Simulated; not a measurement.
# Li3Sc: structure types compared, part 3 of 3

Aim: relax 2 candidate structures of Li3Sc by the same steps and rank them by energy.

DFT PBE, scalar-relativistic, plane waves, PAW. The steps go on from the part before.

## 8. Full relaxation (candidate B)

input.yaml

```yaml
crystal:
  lattice:
    - [4.345850663, 0.0, 0.0]
    - [0.0, 4.345850663, 0.0]
    - [0.0, 0.0, 4.345850663]
  atoms:
    - { symbol: Li, position: [0.0, 0.5, 0.5] }
    - { symbol: Li, position: [0.5, 0.0, 0.5] }
    - { symbol: Li, position: [0.5, 0.5, 0.0] }
    - { symbol: Sc, position: [0.0, 0.0, 0.0] }
basis:
  ecutwfc: 420
kpoints:
  mp_grid: { grid: [10, 10, 10] }
hamiltonian:
  xc: pbe
scf:
  occupations: { method: gaussian, width: 0.1 }
output:
  forces: true
  stress: true
  eigenvalues: true
relax:
  adjacent_minimum: "off"
  f_tol: 0.01
  max_steps: 80
  cell: { stress_tol: 0.05 }
```

On the command line:

```
$ dft run input.yaml --threads 1 --pin off --max-ram 2560MiB --backend cpu --events-out ev --progress --plain --runs-dir out
```

The program printed:

```text
Warning: RAYON_NUM_THREADS=1 ignored (pool sized by the plan → 1); use --threads N
Engine: dft, aarch64-unknown-linux-gnu
Pseudopotentials: kind: paw
Pseudopotential: Li, paw, valence charge 3, recommended cutoff 420 eV (normal), Li.paw
Pseudopotential: Sc, paw, valence charge 11, recommended cutoff 420 eV (normal), Sc.paw
Functional definition: PBE
  parameter kappa = 0.804
  parameter beta = 0.06672455060314922
  exchange = pbe_x(kappa = kappa, mu = beta*pi^2/3)
  correlation = pbe_c(beta = beta)
Crystal: 4 atoms, lattice volume = 82.078 Å³
Basis set: ecut = 420 eV, 1575 PW (Γ), exchange–correlation on 60×60×60 points (8 copies of the dense FFT grid, shifted against one another)
Bands: 14, of which v1, the nominal top of the filled ones, is band 10 counted from 1 (9 counted from 0)
Symmetry: 48 space group operations
Space group: Pm-3m (ITA 221), of the structure as read, at distance tolerance 4.3e-5 Å
k-points: 56 of 1000
Non-local potential: Li, projectors of the file, l = 0: 3, l = 1: 2, l = 2: 1
Non-local potential: Sc, projectors of the file, l = 0: 3, l = 1: 2, l = 2: 3, l = 3: 1
PAW form: soft (Blöchl's): semilocal exchange-correlation on the pseudo side does not see the compensation charge
PAW one-centre angular grid: Li, 110 points (default); XC on 64 Gauss nodes
PAW one-centre angular grid: Sc, 590 points (default); XC on 64 Gauss nodes
Initial density: superposition of atomic densities (neutral atoms: chi_scale 0, normalization atom), corrected by the library's trained network
Initial wavefunctions: pseudopotential atomic-orbital guess
Functional: x = pbe(κ = 0.804, μ = 0.2195149727645171), c = pbe(β = 0.06672455060314922)
SCF iter   1: F=—  HF=-2748.885080 eV  |F-HF|=—  |Δ(HF+E_count)|=         —  Δρ=5.74e-3  dr2=4.01e-2  ethr=1.77e-3  ⟨swp⟩=4.3  Hψ=7841  notcnv=0
automatic band count: the SCF goes on with 18 bands, as 14 were too few: the levels above may hold too much charge
preconditioner: auto → Kerker (q_TF=auto, 2.156 Å⁻¹)  [metal: Δε(μ)=0.014 eV  Ē_g=3.695 eV  σ=0.100 eV  W_gap=0.08  n_scr=18 (ndim 8)  ℏωp=10.0 eV  f_vac=0.000  D(μ)=6.78/eV (n_scr^D=80)]
SCF iter   2: F=—  HF=-2748.882140 eV  |F-HF|=—  |Δ(HF+E_count)|=   2.94e-3  Δρ=3.69e-3  dr2=1.54e-2  ethr=2.00e-4  ⟨swp⟩=1.0  Hψ=1456  notcnv=0
SCF iter   3: F=—  HF=-2748.881232 eV  |F-HF|=—  |Δ(HF+E_count)|=   9.08e-4  Δρ=4.97e-4  dr2=2.67e-4  ethr=7.71e-5  ⟨swp⟩=1.7  Hψ=967  notcnv=0
SCF iter   4: F=—  HF=-2748.881247 eV  |F-HF|=—  |Δ(HF+E_count)|=   1.49e-5  Δρ=8.47e-5  dr2=8.86e-6  ethr=1.33e-6  ⟨swp⟩=1.7  Hψ=1004  notcnv=0
SCF iter   5: F=—  HF=-2748.881177 eV  |F-HF|=—  |Δ(HF+E_count)|=   6.96e-5  Δρ=2.47e-5  dr2=6.04e-7  ethr=4.43e-8  ⟨swp⟩=2.3  Hψ=1218  notcnv=0
SCF iter   6: F=-2748.881177 eV  HF=-2748.881177 eV  |F-HF|=9.02e-9  |Δ(HF+E_count)|=   5.04e-8  Δρ=5.18e-6  dr2=3.90e-8  ethr=5.00e-10  ⟨swp⟩=6.9  Hψ=3659  notcnv=0
SCF 1 converged in 6 iterations: F = -2748.881177 eV  dr2 = 3.90e-8
relax step   1: F+E_penalty+E_count = -2748.88117738 eV  Δ(F+E_penalty+E_count) = +0.000e0 eV  max|allowed force component| = 2.252e-29 eV/Å  Δτ_max = 0.0000 Å  P = +0.944 GPa  Ω = 82.078 Å³  (6 SCF iters, dr2 threshold 1.00e-7 eV, accepted)
Crystal: 4 atoms, lattice volume = 85.496 Å³
Basis set: ecut = 420 eV, 1743 PW (Γ), exchange–correlation on 60×60×60 points (8 copies of the dense FFT grid, shifted against one another)
Bands: 18, of which v1, the nominal top of the filled ones, is band 10 counted from 1 (9 counted from 0)
Initial density: handed on by an earlier stage of this run
Initial wavefunctions: those handed on with the density
iter 1 solved again at ethr=2.66e-5 eV; its pass at ethr=3.10e-3 eV (dr2=5.31e-3 eV) is discarded
SCF iter   1: F=—  HF=-2748.891192 eV  |F-HF|=—  |Δ(HF+E_count)|=         —  Δρ=1.65e-3  dr2=5.39e-3  ethr=2.66e-5  ⟨swp⟩=1.0  Hψ=5432  notcnv=0
preconditioner: auto → Kerker (q_TF=auto, 2.142 Å⁻¹)  [metal: Δε(μ)=0.001 eV  Ē_g=3.528 eV  σ=0.100 eV  W_gap=0.01  n_scr=18 (ndim 8)  ℏωp=9.8 eV  f_vac=0.000  D(μ)=7.31/eV (n_scr^D=80)]
SCF iter   2: F=—  HF=-2748.890551 eV  |F-HF|=—  |Δ(HF+E_count)|=   6.41e-4  Δρ=9.57e-4  dr2=1.84e-3  ethr=2.66e-5  ⟨swp⟩=1.0  Hψ=1008  notcnv=0
SCF iter   3: F=—  HF=-2748.890294 eV  |F-HF|=—  |Δ(HF+E_count)|=   2.57e-4  Δρ=1.72e-4  dr2=1.84e-5  ethr=9.20e-6  ⟨swp⟩=1.4  Hψ=1037  notcnv=0
SCF iter   4: F=—  HF=-2748.890263 eV  |F-HF|=—  |Δ(HF+E_count)|=   3.10e-5  Δρ=3.00e-5  dr2=1.13e-6  ethr=9.18e-8  ⟨swp⟩=2.3  Hψ=1308  notcnv=0
iter 5 did not close the SCF: its close was put off for the readings that it lacked (scf_convergence_deferred on its scf_iter line)
SCF iter   5: F=-2748.890263 eV  HF=-2748.890263 eV  |F-HF|=3.83e-9  |Δ(HF+E_count)|=   8.66e-8  Δρ=5.76e-6  dr2=2.39e-8  ethr=5.65e-9  ⟨swp⟩=1.4  Hψ=1030  notcnv=0
SCF iter   6: F=-2748.890263 eV  HF=-2748.890263 eV  |F-HF|=1.55e-11  |Δ(HF+E_count)|=   6.12e-9  Δρ=9.02e-7  dr2=7.89e-10  ethr=1.20e-10  ⟨swp⟩=1.9  Hψ=2733  notcnv=0
SCF 2 converged in 6 iterations: F = -2748.890263 eV  dr2 = 7.89e-10
relax step   2: F+E_penalty+E_count = -2748.89026304 eV  Δ(F+E_penalty+E_count) = -9.086e-3 eV  max|allowed force component| = 1.160e-29 eV/Å  Δτ_max = 0.0000 Å  P = -0.045 GPa  Ω = 85.496 Å³  energy of the carried Pulay correction = -1.740e-4 eV  (6 SCF iters, dr2 threshold 4.00e-7 eV, accepted)
Initial wavefunctions: pseudopotential atomic-orbital guess (no wavefunctions were taken with the density)
iter 1 solved again at ethr=2.80e-9 eV; its pass at ethr=3.10e-3 eV (dr2=5.60e-7 eV) is discarded
SCF iter   1: F=—  HF=-2748.890403 eV  |F-HF|=—  |Δ(HF+E_count)|=         —  Δρ=1.14e-4  dr2=3.46e-7  ethr=2.80e-9  ⟨swp⟩=3.0  Hψ=6879  notcnv=0
preconditioner: auto → Kerker (q_TF=auto, 2.142 Å⁻¹)  [metal: Δε(μ)=0.006 eV  Ē_g=3.548 eV  σ=0.100 eV  W_gap=0.03  n_scr=18 (ndim 8)  ℏωp=9.8 eV  f_vac=0.000  D(μ)=7.20/eV (n_scr^D=80)]
SCF iter   2: F=—  HF=-2748.890415 eV  |F-HF|=—  |Δ(HF+E_count)|=   1.23e-5  Δρ=5.78e-5  dr2=8.93e-8  ethr=1.73e-9  ⟨swp⟩=2.0  Hψ=1535  notcnv=0
SCF iter   3: F=—  HF=-2748.890430 eV  |F-HF|=—  |Δ(HF+E_count)|=   1.53e-5  Δρ=1.70e-6  dr2=1.72e-9  ethr=4.47e-10  ⟨swp⟩=2.0  Hψ=1531  notcnv=0
SCF iter   4: F=—  HF=-2748.890430 eV  |F-HF|=—  |Δ(HF+E_count)|=   3.95e-9  Δρ=5.70e-7  dr2=3.15e-10  ethr=8.62e-12  ⟨swp⟩=1.6  Hψ=1073  notcnv=0
iter 5 did not close the SCF: its close was put off for the readings that it lacked (scf_convergence_deferred on its scf_iter line)
SCF iter   5: F=-2748.890430 eV  HF=-2748.890430 eV  |F-HF|=5.00e-12  |Δ(HF+E_count)|=  1.22e-10  Δρ=1.24e-7  dr2=2.88e-11  ethr=1.58e-12  ⟨swp⟩=2.0  Hψ=1109  notcnv=0
SCF iter   6: F=-2748.890430 eV  HF=-2748.890430 eV  |F-HF|=0.00e0  |Δ(HF+E_count)|=  2.27e-12  Δρ=2.67e-8  dr2=1.16e-12  ethr=1.00e-12  ⟨swp⟩=2.0  Hψ=2812  notcnv=0
SCF 3 converged in 6 iterations: F = -2748.890430 eV  dr2 = 1.16e-12
relax step   3: F+E_penalty+E_count = -2748.89043019 eV  Δ(F+E_penalty+E_count) = -1.672e-4 eV  max|allowed force component| = 6.393e-30 eV/Å  Δτ_max = 0.0000 Å  P = -0.046 GPa  Ω = 85.496 Å³  stress off target by 4.65e-2 GPa  SCF on the basis re-selected at this cell (its energy is not comparable with the rows above)  (6 SCF iters)
basis re-selected at this cell: Δ(F+E_penalty+E_count) = -1.672e-4 eV, ΔP = -0.001 GPa vs the last step (what re-selecting the basis moved, of the pressure what is left beyond the Pulay correction that the steps carried, after the strain that the cell walked since its last selection, with what the two solves' SCF thresholds leave and, on support functions, any second-order correction that the steps lacked; it is no measure of the basis error at this ecutwfc). This SCF's stress stands 4.65e-2 GPa from its target on what of the cell is left free (relax.cell.stress_tol is 5.00e-2 GPa) and its largest allowed force component is 6.39e-30 eV/Å (relax.f_tol is 1.00e-2 eV/Å): within both
SCF converged after 6 iterations
Free energy (F): -2748.890430 eV
Harris-Foulkes:  -2748.890430 eV  (|F-HF|=0.00e0)
Internal energy: -2748.854439 eV  (E = F + TS)
E sigma→0 (E₀):  -2748.872435 eV
Entropy (-TS):   -0.035991 eV (-8.998 meV/atom)
Fermi energy:    3.292893 eV
--- Per-component energies (eV) ---
  E_band       = -491.988240
  E_kinetic    = 322.056218
  E_local      = -1475.609341  (includes V_loc(G=0)·N_el)
  E_nonlocal   = -16.325218
  E_hartree    = 498.895678
  E_xc         = -133.338442
  E_vxc        = -166.386806  (∫ρ·V_xc dr)
  E_paw        = -1018.333245  (= ΣΔE_a)
  E_vpaw       = -153.514509  (= ΣTr[D̂ρ^β])
  E_aug_tail   = 0.000053  (compensation charges beyond the density's cutoff)
  E_ewald      = -926.200141
  E_smearing   = -0.035991  (= −TS)
  E_closure    = 0.000000  (closes the sum)
  Σ components = -2748.890430   (vs F -2748.890430, Δ=0.00e0)
--- Forces (eV/Å), atoms counted from 1 ---
  atom   1  Li    -0.00000000     0.00000000    -0.00000000
  atom   2  Li    -0.00000000     0.00000000    -0.00000000
  atom   3  Li    -0.00000000    -0.00000000    -0.00000000
  atom   4  Sc    -0.00000000    -0.00000000     0.00000000
  max |Σ_I F_I| component: 1.79e-29 eV/Å
--- Stress (GPa, compression-positive) ---
       -0.046499       0.000000       0.000000
        0.000000      -0.046499       0.000000
        0.000000       0.000000      -0.046499
  P = ⅓ Tr σ = -0.0465 GPa (-0.465 kbar)
--- Band table (eV; the first three rows and the last of 56) ---
  k-point 0: bands = ["-47.1586", "-42.6155", "-42.6005", "-42.6005", "-25.7462", "-25.7462", "-25.7462", "-0.7004", "3.4036", "3.4036", "4.6348", "4.6348", "4.6348", "4.9837", "4.9837", "4.9837", "8.0231", "10.2234"]
  k-point 1: bands = ["-47.1585", "-42.6152", "-42.6008", "-42.6005", "-25.7469", "-25.7461", "-25.7461", "-0.6341", "3.3109", "3.3973", "4.4136", "4.4136", "4.6399", "4.8120", "5.2671", "5.2671", "8.2756", "10.2015"]
  k-point 2: bands = ["-47.1585", "-42.6143", "-42.6017", "-42.6005", "-25.7486", "-25.7460", "-25.7460", "-0.4386", "2.9502", "3.3807", "4.1404", "4.1404", "4.6318", "4.6534", "5.7292", "5.7292", "8.5375", "10.1498"]
  k-point 55: bands = ["-47.1577", "-42.6054", "-42.6054", "-42.6054", "-25.7524", "-25.7524", "-25.7524", "3.3102", "3.3102", "3.3102", "3.3692", "3.3692", "3.3692", "3.5511", "4.9783", "4.9783", "5.5208", "8.3892"]
--- Relaxed structure (2 steps of the walk, 2 accepted, 1 SCFs on fresh bases) ---
  F+E_penalty+E_count = -2748.89043019 eV   max|allowed force component| = 6.393e-30 eV/Å   (the final SCF, on the basis selected at the relaxed cell)
  cell:  # Å, volume = 85.4960 Å³
    - [4.405366207576852, 1.1234591342258874e-34, -1.925929944387236e-34]
    - [1.1234591342258874e-34, 4.405366207576852, -6.419766481290786e-35]
    - [-1.925929944387236e-34, -6.419766481290786e-35, 4.405366207576852]
  atoms:
    - { symbol: Li, position: [-3.5453219058525874e-34, 0.5000000000000001, 0.5000000000000001] }
    - { symbol: Li, position: [0.5000000000000001, 1.7541957346666448e-34, 0.5000000000000001] }
    - { symbol: Li, position: [0.5000000000000001, 0.5000000000000001, -7.386087303859555e-36] }
    - { symbol: Sc, position: [3.693043651929778e-34, -2.012708790301729e-34, -7.386087303859557e-36] }
```

Wall time 14 s (1 thread of Arm Neoverse V1, shared host); peak memory 0.38 GiB.

Step by step:

| step | energy from step 1 (eV/cell) | largest force component (eV/Å) | pressure (GPa) | volume (Å³) |
| --- | --- | --- | --- | --- |
| 1 | 0.0000 | 0.0000 | 0.94 | 82.08 |
| 2 | -0.0091 | 0.0000 | -0.05 | 85.50 |
| 3 | -0.0093 | 0.0000 | -0.05 | 85.50 |

Step 1 is the start. Step 3 repeats the geometry before it on a plane-wave basis chosen anew for that cell, so its energy need not be comparable with the rows above.

|  | before | after | change |
| --- | --- | --- | --- |
| a (Å) | 4.346 | 4.405 | +1.4 % |
| b (Å) | 4.346 | 4.405 | +1.4 % |
| c (Å) | 4.346 | 4.405 | +1.4 % |
| volume (Å³/atom) | 20.52 | 21.37 | +4.2 % |
| shortest distance (Å) | 3.073 | 3.115 | +1.4 % |
| space group (0.01 Å) | Pm-3m | Pm-3m | same |

Forces and stress were held to the start's 48 operations: a distortion of lower symmetry was not tested.

## 9. Variant: ecutrho_ratio 8, hubbard.sites [{species: Sc, l: d, u_eff: 5.0}], hubbard.double_counting fll

input.yaml

```yaml
crystal:
  lattice:
    - [4.4053662076, 0.0, 0.0]
    - [0.0, 4.4053662076, 0.0]
    - [0.0, 0.0, 4.4053662076]
  atoms:
    - { symbol: Li, position: [0.0, 0.5, 0.5] }
    - { symbol: Li, position: [0.5, 0.0, 0.5] }
    - { symbol: Li, position: [0.5, 0.5, 0.0] }
    - { symbol: Sc, position: [0.0, 0.0, 0.0] }
basis:
  ecutwfc: 420
  ecutrho_ratio: 8
kpoints:
  mp_grid: { grid: [10, 10, 10] }
hamiltonian:
  xc: pbe
  hubbard: { sites: [{ species: Sc, l: d, u_eff: 5.0 }], double_counting: fll }
scf:
  occupations: { method: gaussian, width: 0.1 }
output:
  forces: true
  eigenvalues: true
  stress: true
```

On the command line:

```
$ dft run input.yaml --threads 1 --pin off --max-ram 2560MiB --backend cpu --events-out ev --progress --plain --runs-dir out
```

The program printed (excerpt; [...] marks lines left out):

```text
Warning: RAYON_NUM_THREADS=1 ignored (pool sized by the plan → 1); use --threads N
Li: projections on atomic orbitals take those of the free atom 1s2 2s1, of charge +0.00 (hamiltonian.pseudopotentials.projection_atoms); the dataset's partial waves leave at most 8.9e-11 of an orbital's norm unspanned inside its sphere
[...]
  atom   4  Sc    -0.00000000     0.00000000     0.00000000
[...]
--- Stress (GPa, compression-positive) ---
        1.419566      -0.000000       0.000000
       -0.000000       1.419566       0.000000
        0.000000       0.000000       1.419566
  P = ⅓ Tr σ = 1.4196 GPa (14.196 kbar)
--- Band table (eV; the first three rows and the last of 56) ---
  k-point 0: bands = ["-48.3750", "-42.4595", "-42.4422", "-42.4422", "-26.8955", "-26.8955", "-26.8955", "-0.7472", "3.7831", "3.7831", "4.9831", "4.9831", "4.9831", "6.1710"]
[...]
Occupation matrices written to <dir>
```

Wall time 7.9 s (1 thread of Arm Neoverse V1, shared host); peak memory 0.46 GiB.

| run | ending | energy change | pressure (GPa) | gap (eV) | force (eV/Å) | cycles | time |
| --- | --- | --- | --- | --- | --- | --- | --- |
| step 8 | converged | 0 | 0.0 | 0.00 | 0.00 | - | 14 s |
| variant | converged | +699.3 meV/atom (U changed: no physical gain or loss) | 1.4 | 0.00 | 0.00 | 12 | 7.9 s |

Changing the numerical grids and Hubbard U moves the energy by +699.3 meV/atom, and the pressure goes from 0.0 to 1.4 GPa. The U term adds an energy of its own, so the shift says nothing about which run is better.

## 10. Results

The summary covers parts 1 to 3.

Formation energies count from the elements, computed with the same settings in runs not shown here.

```
candidate                               start  space group at the end  atoms  volume (Å³/atom)  energy above the lowest (meV/atom)  gap on the mesh (eV)  formation energy (eV/atom)
        B  Cu3Au (L1_2) type (Pm-3m, No. 221)                   Pm-3m      4             21.37                                 0.0                  0.00                      +0.249
        A         Li3N type (P6/mmm, No. 191)                  P6/mmm      4             36.00                               622.5                  0.00                      +0.872
```

In words: The lowest is B, in Pm-3m; A follows 623 meV/atom higher. The ranking holds among these candidates alone. The lowest formation energy here, +0.25 eV/atom, is positive, so the elements lie lower than the structures tried; another structure of the compound can lie lower.
